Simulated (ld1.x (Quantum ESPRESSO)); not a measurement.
# A TM potential for Os, from input to tests, part 2 of 2

Task: generate the file, and judge it by its errors in other configurations, its logarithmic derivatives, its ghosts and its cutoff.

ld1.x (Quantum ESPRESSO) 7.5; PBE, scalar-relativistic. Step numbers count through all parts.

### 3 Transferability test

Contents of Os.test.in:

```
 &input
   title='Os', zed=76., rel=1, dft='PBE', iswitch=2,
   config='[Xe] 4f14 5d6.5 6s1.5 6p0'
 /
 &test
   file_pseudo='Os.UPF', nconf=8,
   configts(1)='5s2 5p6 5d6.5 6s1.5 6p0',
   configts(2)='5s2 5p6 5d6 6s2 6p0',
   configts(3)='5s2 5p6 5d6 6s1 6p0',
   configts(4)='5s2 5p6 5d6 6s0 6p0',
   configts(5)='5s2 5p6 5d6 6s1.5 6p0',
   configts(6)='5s2 5p6 5d5 6s2 6p1',
   configts(7)='5s2 5p6 5d6 6s0 6p1',
   configts(8)='5s2 5p6 5d4 6s0 6p0'
 /
```

Started as:

```sh
$ ld1.x < Os.test.in > Os.test.out
```

Os.test.out, the pseudopotential blocks, each with the warnings that came before it:

```text
     Warning: n=3, l=1 expected 1 nodes, found 2
     ---------------------- Testing the pseudopotential ----------------------

     Os
     scalar relativistic calculation

     atomic number is 76.00   valence charge is 16.00
     dft =PBE   lsd =0 sic =0 latt =0  beta=0.20 tr2=1.0E-14
     mesh =1275 r(mesh) =  98.91557 xmin = -7.00 dx = 0.01250

     n l     nl             e AE (Ry)        e PS (Ry)    De AE-PS (Ry)
     1 0     5S   1( 2.00)       -6.63896       -6.63895       -0.00000
     2 1     5P   1( 6.00)       -3.65269       -3.65276        0.00006
     3 2     5D   1( 6.50)       -0.40058       -0.40057       -0.00001
     2 0     6S   1( 1.50)       -0.42465       -0.38012       -0.04452  !
     3 1     6P   1( 0.00)       -0.08252       -0.08252        0.00000

     eps = 7.8E-15  iter = 14

     Etot =  -34507.712220 Ry,  -17253.856110 Ha, -469501.342848 eV
     Etotps =  -181.806409 Ry,     -90.903204 Ha,   -2473.602204 eV

     Ekin =      55.382127 Ry,      27.691063 Ha,     753.512222 eV
     Encl =    -367.744359 Ry,    -183.872180 Ha,   -5003.416899 eV
     Ehrt =     148.977191 Ry,      74.488595 Ha,    2026.937937 eV
     Ecxc =     -18.385506 Ry,      -9.192753 Ha,    -250.147557 eV
     Epseu=      -0.035860 Ry,      -0.017930 Ha,      -0.487906 eV

     ---------------------- End of pseudopotential test ----------------------

     ---------------------- Testing the pseudopotential ----------------------

     Os
     scalar relativistic calculation

     atomic number is 76.00   valence charge is 16.00
     dft =PBE   lsd =0 sic =0 latt =0  beta=0.20 tr2=1.0E-14
     mesh =1275 r(mesh) =  98.91557 xmin = -7.00 dx = 0.01250

     n l     nl             e AE (Ry)        e PS (Ry)    De AE-PS (Ry)
     1 0     5S   1( 2.00)       -6.72891       -6.74204        0.01313  !
     2 1     5P   1( 6.00)       -3.73661       -3.74829        0.01167  !
     3 2     5D   1( 6.00)       -0.45972       -0.46780        0.00807  !
     2 0     6S   1( 2.00)       -0.45176       -0.40838       -0.04338  !
     3 1     6P   1( 0.00)       -0.09329       -0.09329        0.00000

     eps = 1.9E-15  iter = 13

     Etot =  -34507.716204 Ry,  -17253.858102 Ha, -469501.397053 eV
     Etotps =  -181.786597 Ry,     -90.893298 Ha,   -2473.332649 eV
     dEtot_ae =      -0.003984 Ry
     dEtot_ps =       0.019812 Ry,   Delta E=      -0.023796 Ry

     Ekin =      54.768259 Ry,      27.384129 Ha,     745.160119 eV
     Encl =    -365.986163 Ry,    -182.993081 Ha,   -4979.495421 eV
     Ehrt =     147.683541 Ry,      73.841770 Ha,    2009.336937 eV
     Ecxc =     -18.238391 Ry,      -9.119196 Ha,    -248.145956 eV
     Epseu=      -0.013842 Ry,      -0.006921 Ha,      -0.188328 eV

     ---------------------- End of pseudopotential test ----------------------

     ---------------------- Testing the pseudopotential ----------------------

     Os
     scalar relativistic calculation

     atomic number is 76.00   valence charge is 16.00
     dft =PBE   lsd =0 sic =0 latt =0  beta=0.20 tr2=1.0E-14
     mesh =1275 r(mesh) =  98.91557 xmin = -7.00 dx = 0.01250

     n l     nl             e AE (Ry)        e PS (Ry)    De AE-PS (Ry)
     1 0     5S   1( 2.00)       -7.32049       -7.30881       -0.01169  !
     2 1     5P   1( 6.00)       -4.33036       -4.31819       -0.01217  !
     3 2     5D   1( 6.00)       -1.03916       -1.02756       -0.01159  !
     2 0     6S   1( 1.00)       -0.96585       -0.90028       -0.06557  !
     3 1     6P   1( 0.00)       -0.52175       -0.52175        0.00000

     eps = 5.6E-15  iter = 16

     Etot =  -34507.012330 Ry,  -17253.506165 Ha, -469491.820349 eV
     Etotps =  -181.136770 Ry,     -90.568385 Ha,   -2464.491304 eV
     dEtot_ae =       0.699891 Ry
     dEtot_ps =       0.669639 Ry,   Delta E=       0.030252 Ry

     Ekin =      54.912323 Ry,      27.456161 Ha,     747.120214 eV
     Encl =    -357.017290 Ry,    -178.508645 Ha,   -4857.467684 eV
     Ehrt =     138.919574 Ry,      69.459787 Ha,    1890.097095 eV
     Ecxc =     -17.867092 Ry,      -8.933546 Ha,    -243.094168 eV
     Epseu=      -0.084285 Ry,      -0.042143 Ha,      -1.146761 eV

     ---------------------- End of pseudopotential test ----------------------

     ---------------------- Testing the pseudopotential ----------------------

     Os
     scalar relativistic calculation

     atomic number is 76.00   valence charge is 16.00
     dft =PBE   lsd =0 sic =0 latt =0  beta=0.20 tr2=1.0E-14
     mesh =1275 r(mesh) =  98.91557 xmin = -7.00 dx = 0.01250

     n l     nl             e AE (Ry)        e PS (Ry)    De AE-PS (Ry)
     1 0     5S   1( 2.00)       -7.98976       -7.95005       -0.03971  !
     2 1     5P   1( 6.00)       -5.00008       -4.96112       -0.03896  !
     3 2     5D   1( 6.00)       -1.68483       -1.65130       -0.03352  !
     2 0     6S   1( 0.00)       -1.52855       -1.43800       -0.09055  !
     3 1     6P   1( 0.00)       -1.01023       -1.01023        0.00000

     eps = 3.0E-15  iter = 10

     Etot =  -34505.769134 Ry,  -17252.884567 Ha, -469474.905810 eV
     Etotps =  -179.970925 Ry,     -89.985462 Ha,   -2448.629175 eV
     dEtot_ae =       1.943086 Ry
     dEtot_ps =       1.835484 Ry,   Delta E=       0.107603 Ry

     Ekin =      54.933393 Ry,      27.466696 Ha,     747.406884 eV
     Encl =    -346.866865 Ry,    -173.433432 Ha,   -4719.364116 eV
     Ehrt =     129.647174 Ry,      64.823587 Ha,    1763.939667 eV
     Ecxc =     -17.472732 Ry,      -8.736366 Ha,    -237.728625 eV
     Epseu=      -0.211895 Ry,      -0.105948 Ha,      -2.882984 eV

     ---------------------- End of pseudopotential test ----------------------

     ---------------------- Testing the pseudopotential ----------------------

     Os
     scalar relativistic calculation

     atomic number is 76.00   valence charge is 16.00
     dft =PBE   lsd =0 sic =0 latt =0  beta=0.20 tr2=1.0E-14
     mesh =1275 r(mesh) =  98.91557 xmin = -7.00 dx = 0.01250

     n l     nl             e AE (Ry)        e PS (Ry)    De AE-PS (Ry)
     1 0     5S   1( 2.00)       -7.01393       -7.01501        0.00108
     2 1     5P   1( 6.00)       -4.02287       -4.02294        0.00006
     3 2     5D   1( 6.00)       -0.74007       -0.73849       -0.00158
     2 0     6S   1( 1.50)       -0.70182       -0.64759       -0.05423  !
     3 1     6P   1( 0.00)       -0.29791       -0.29791        0.00000

     eps = 8.1E-15  iter = 13

     Etot =  -34507.428566 Ry,  -17253.714283 Ha, -469497.483530 eV
     Etotps =  -181.523230 Ry,     -90.761615 Ha,   -2469.749363 eV
     dEtot_ae =       0.283655 Ry
     dEtot_ps =       0.283179 Ry,   Delta E=       0.000476 Ry

     Ekin =      54.853765 Ry,      27.426882 Ha,     746.323491 eV
     Encl =    -361.666393 Ry,    -180.833196 Ha,   -4920.721953 eV
     Ehrt =     143.389680 Ry,      71.694840 Ha,    1950.915988 eV
     Ecxc =     -18.057652 Ry,      -9.028826 Ha,    -245.686872 eV
     Epseu=      -0.042630 Ry,      -0.021315 Ha,      -0.580017 eV

     ---------------------- End of pseudopotential test ----------------------

     BEWARE! Errors in PS-KS equations
     Warning: n=1, l=0 expected 0 nodes, found 1
     ---------------------- Testing the pseudopotential ----------------------

     Os
     scalar relativistic calculation

     atomic number is 76.00   valence charge is 16.00
     dft =PBE   lsd =0 sic =0 latt =0  beta=0.20 tr2=1.0E-14
     mesh =1275 r(mesh) =  98.91557 xmin = -7.00 dx = 0.01250

     n l     nl             e AE (Ry)        e PS (Ry)    De AE-PS (Ry)
     1 0     5S   1( 2.00)       -7.05723       -7.56363        0.50640  !
     2 1     5P   1( 6.00)       -4.05080       -4.55269        0.50189  !
     3 2     5D   1( 5.00)       -0.70918       -1.19867        0.48948  !
     2 0     6S   1( 2.00)       -0.59522       -0.97935        0.38413  !
     3 1     6P   1( 1.00)       -0.17682       -0.17682        0.00000

     eps = 4.0E-15  iter = 22

     Etot =  -34507.267514 Ry,  -17253.633757 Ha, -469495.292304 eV
     Etotps =  -181.141290 Ry,     -90.570645 Ha,   -2464.552801 eV
     dEtot_ae =       0.444707 Ry
     dEtot_ps =       0.665119 Ry,   Delta E=      -0.220412 Ry

     Ekin =      53.213650 Ry,      26.606825 Ha,     724.008593 eV
     Encl =    -352.647920 Ry,    -176.323960 Ha,   -4798.019381 eV
     Ehrt =     135.829924 Ry,      67.914962 Ha,    1848.060260 eV
     Ecxc =     -17.492185 Ry,      -8.746092 Ha,    -237.993297 eV
     Epseu=      -0.044759 Ry,      -0.022379 Ha,      -0.608976 eV

     ---------------------- End of pseudopotential test ----------------------

     BEWARE! Errors in PS-KS equations
     ---------------------- Testing the pseudopotential ----------------------

     Os
     scalar relativistic calculation

     atomic number is 76.00   valence charge is 16.00
     dft =PBE   lsd =0 sic =0 latt =0  beta=0.20 tr2=1.0E-14
     mesh =1275 r(mesh) =  98.91557 xmin = -7.00 dx = 0.01250

     n l     nl             e AE (Ry)        e PS (Ry)    De AE-PS (Ry)
     1 0     5S   1( 2.00)       -7.43801       -7.95005        0.51204  !
     2 1     5P   1( 6.00)       -4.44763       -4.96112        0.51349  !
     3 2     5D   1( 6.00)       -1.14365       -1.65130        0.50765  !
     2 0     6S   1( 0.00)       -1.03971       -1.35162        0.31191  !
     3 1     6P   1( 1.00)       -0.58007       -0.58007        0.00000

     eps = 4.5E-15  iter = 21

     Etot =  -34506.560705 Ry,  -17253.280353 Ha, -469485.675687 eV
     Etotps =  -180.550989 Ry,     -90.275495 Ha,   -2456.521354 eV
     dEtot_ae =       1.151515 Ry
     dEtot_ps =       1.255419 Ry,   Delta E=      -0.103904 Ry

     Ekin =      54.353328 Ry,      27.176664 Ha,     739.514704 eV
     Encl =    -346.866865 Ry,    -173.433432 Ha,   -4719.364113 eV
     Ehrt =     129.647174 Ry,      64.823587 Ha,    1763.939664 eV
     Ecxc =     -17.472732 Ry,      -8.736366 Ha,    -237.728625 eV
     Epseu=      -0.211895 Ry,      -0.105948 Ha,      -2.882984 eV

     ---------------------- End of pseudopotential test ----------------------

     ---------------------- Testing the pseudopotential ----------------------

     Os
     scalar relativistic calculation

     atomic number is 76.00   valence charge is 16.00
     dft =PBE   lsd =0 sic =0 latt =0  beta=0.20 tr2=1.0E-14
     mesh =1275 r(mesh) =  98.91557 xmin = -7.00 dx = 0.01250

     n l     nl             e AE (Ry)        e PS (Ry)    De AE-PS (Ry)
     1 0     5S   1( 2.00)      -10.07373      -10.05784       -0.01589  !
     2 1     5P   1( 6.00)       -7.03728       -7.00927       -0.02800  !
     3 2     5D   1( 4.00)       -3.53974       -3.50583       -0.03390  !
     2 0     6S   1( 0.00)       -3.00644       -2.86477       -0.14166  !
     3 1     6P   1( 0.00)       -2.29967       -2.29967        0.00000

     eps = 5.1E-16  iter = 12

     Etot =  -34500.600339 Ry,  -17250.300169 Ha, -469404.580771 eV
     Etotps =  -174.871690 Ry,     -87.435845 Ha,   -2379.250544 eV
     dEtot_ae =       7.111882 Ry
     dEtot_ps =       6.934719 Ry,   Delta E=       0.177162 Ry

     Ekin =      50.526790 Ry,      25.263395 Ha,     687.451999 eV
     Encl =    -312.534222 Ry,    -156.267111 Ha,   -4252.244719 eV
     Ehrt =     103.335048 Ry,      51.667524 Ha,    1405.944945 eV
     Ecxc =     -15.569606 Ry,      -7.784803 Ha,    -211.835285 eV
     Epseu=      -0.629698 Ry,      -0.314849 Ha,      -8.567484 eV

     ---------------------- End of pseudopotential test ----------------------
```

2 tests gave no usable energy difference (5s2 5p6 5d5 6s2 6p1; 5s2 5p6 5d6 6s0 6p1).

The tests as a table, with energies relative to 5s2 5p6 5d6.5 6s1.5 6p0.

```tsv
valence configuration	charge	ΔE all-electron (eV)	error AE − PS (meV)
5s2 5p6 5d6 6s2 6p0	0	-0.054	-324
5s2 5p6 5d6 6s1 6p0	+1	9.523	+412
5s2 5p6 5d6 6s0 6p0	+2	26.437	+1464
5s2 5p6 5d6 6s1.5 6p0	+0.5	3.859	+6.5
5s2 5p6 5d4 6s0 6p0	+4	96.762	+2410
```

### 4 Logarithmic derivatives

Taken from the files of the generation run. The phase is arctan(r·u′/u) with u = r·R, unwrapped, with energies in Ry. A pole is an energy at which the radial function vanishes at the test radius. The pseudo phase is shifted by a multiple of π to meet the all-electron one at the reference energy. Levels narrower than the energy grid can be missing from the poles. The last column is the largest difference on the grid between −1 and +1 Ry.

| channel | radius (bohr) | reference (Ry) | poles AE | poles PS | window around the reference with phases within 0.05 rad (Ry) | largest difference near zero (rad) |
| --- | --- | --- | --- | --- | --- | --- |
| s | 1.80 | -6.64 | -6.17 | -6.16 | below -0.8 | 0.193 |
| p | 1.80 | -3.65 | -2.63 | -6.72, -2.55 | -4.1 to 0.4 | 0.061 |
| d | 1.80 | -0.40 | 2.25 | 2.23 | the whole range | 0.001 |

Phases (rad) along the scan:

```
E (Ry)    s AE    s PS    d AE    d PS
 -9.00   1.297   1.300   1.374   1.374
 -8.52   1.262   1.266   1.368   1.367
 -8.04   1.201   1.206   1.361   1.360
 -7.56   1.047   1.055   1.353   1.352
 -7.08   0.147   0.166   1.343   1.343
 -6.60  -1.357  -1.357   1.333   1.333
 -6.12  -1.584  -1.582   1.322   1.321
 -5.64  -1.663  -1.660   1.308   1.308
 -5.16  -1.708  -1.703   1.292   1.291
 -4.68  -1.739  -1.733   1.272   1.272
 -4.20  -1.765  -1.758   1.248   1.247
 -3.72  -1.790  -1.780   1.216   1.216
 -3.24  -1.814  -1.801   1.174   1.174
 -2.76  -1.839  -1.823   1.115   1.115
 -2.28  -1.867  -1.846   1.026   1.025
 -1.80  -1.900  -1.873   0.875   0.874
 -1.32  -1.940  -1.903   0.583   0.582
 -0.84  -1.989  -1.939   0.000  -0.001
 -0.36  -2.053  -1.983  -0.703  -0.703
  0.12  -2.140  -2.038  -1.108  -1.109
  0.60  -2.265  -2.111  -1.310  -1.310
  1.08  -2.453  -2.210  -1.424  -1.425
  1.56  -2.742  -2.350  -1.498  -1.500
  2.04  -3.146  -2.555  -1.552  -1.554
  2.52  -3.577  -2.851  -1.593  -1.596
  3.00  -3.910  -3.229  -1.628  -1.631
  3.48  -4.130  -3.605  -1.659  -1.663
  3.96  -4.274  -3.897  -1.689  -1.693
  4.44  -4.372  -4.099  -1.718  -1.724
  4.92  -4.442  -4.237  -1.748  -1.756
```

### 5 Plane-wave convergence, by spherical Bessel functions

This step uses the generator's waves and projectors in a separate script. Basis: spherical Bessel functions vanishing at 20 bohr, q² up to the cutoff; potential fixed at the reference.

All-electron valence levels (Ry): 5s -6.6390, 6s -0.4247, 5p -3.6527, 6p -0.0825, 5d -0.4006. The lowest levels of each channel (Ry) by cutoff; the last column sums, over occupied levels, occupation times the distance from the level at 400 Ry. A positive value at high cutoff is not a bound level.

```
cutoff (Ry)     s #1     s #2     p #1     p #2     p #3     d #1    f #1  Σ f·Δε (mRy)
          8  -6.4510  -0.3467  -2.7058  -0.0400   0.0651  -0.0226  0.1122        8564.1
         15  -6.5030  -0.3530  -3.5316  -0.0865   0.0523  -0.2437  0.1122        2058.5
         30  -6.6221  -0.3768  -3.7029  -0.2464   0.0309  -0.3960  0.1122         369.4
         45  -6.6336  -0.3789  -4.1237  -3.4293  -0.0561  -0.3999  0.1122        1357.5
         70  -6.6385  -0.3800  -6.2220  -3.6463  -0.0677  -0.4005  0.1122          39.7
        100  -6.6388  -0.3801  -6.4640  -3.6496  -0.0684  -0.4006  0.1122          19.4
        120  -6.6389  -0.3801  -6.7049  -3.6520  -0.0691  -0.4006  0.1122           4.8
        160  -6.6389  -0.3801  -6.7807  -3.6526  -0.0693  -0.4006  0.1122           1.1
        180  -6.6389  -0.3801  -6.7857  -3.6526  -0.0693  -0.4006  0.1122           0.8
        230  -6.6389  -0.3801  -6.8027  -3.6527  -0.0693  -0.4006  0.1122           0.1
        400  -6.6389  -0.3801  -6.8040  -3.6528  -0.0693  -0.4006  0.1122           0.0
```

The sum stays within 10 mRy from 120 Ry and within 1 mRy from 180 Ry. The sum leaves out empty levels, which can need more. Ghost test: ghost state, bound below the all-electron valence or empty levels of the same l: p at -92.6 eV.

### 6 Results

The summary covers parts 1 to 2.

```
                                                quantity                                                  value
               cutoffs for 10 and 1 mRy, occupied levels                                      120 Ry and 180 Ry
                                            bound ghosts                                         p at -92.57 eV
                       largest miss of a reference level                                           606 meV (6s)
                            largest test error (AE − PS)  +2410 meV, for 5s2 5p6 5d4 6s0 6p0 (2 tests unsolved)
largest phase difference near zero energy, channels read                                              0.193 rad
```

A bound ghost (p) makes it unfit for use: electrons can fall into a state that the atom doesn't have. Already in the reference configuration the 6s level is off by 606 meV; it has no partial wave or projector of its own. The worst unpolarised test, 5s2 5p6 5d4 6s0 6p0, is off by 2410 meV on 96.8 eV; by total energies transferability rates as poor. That test lies far up in energy; among those under 40 eV, nearer to bonding, the largest error is 1464 meV. Of the tests 2 gave no usable energy difference, which is a warning in itself. It counts as hard, with 120 Ry needed at the looser tolerance. The slowest occupied level is 5p: taken alone it needs 120 Ry to come within 1 mRy, against 70 Ry for 5s. Of the channels read, s scatters worst near zero energy, by up to 0.19 rad. The pseudo curves have a pole with no partner nearby in the atom's: p at -6.72 Ry. These are tests on the free atom; a crystal test is still owed.

Run time: the calculation behind this needed 3.6 s of wall time on one thread of Intel Xeon Platinum 8259CL. The machine was shared, so the time is rough.
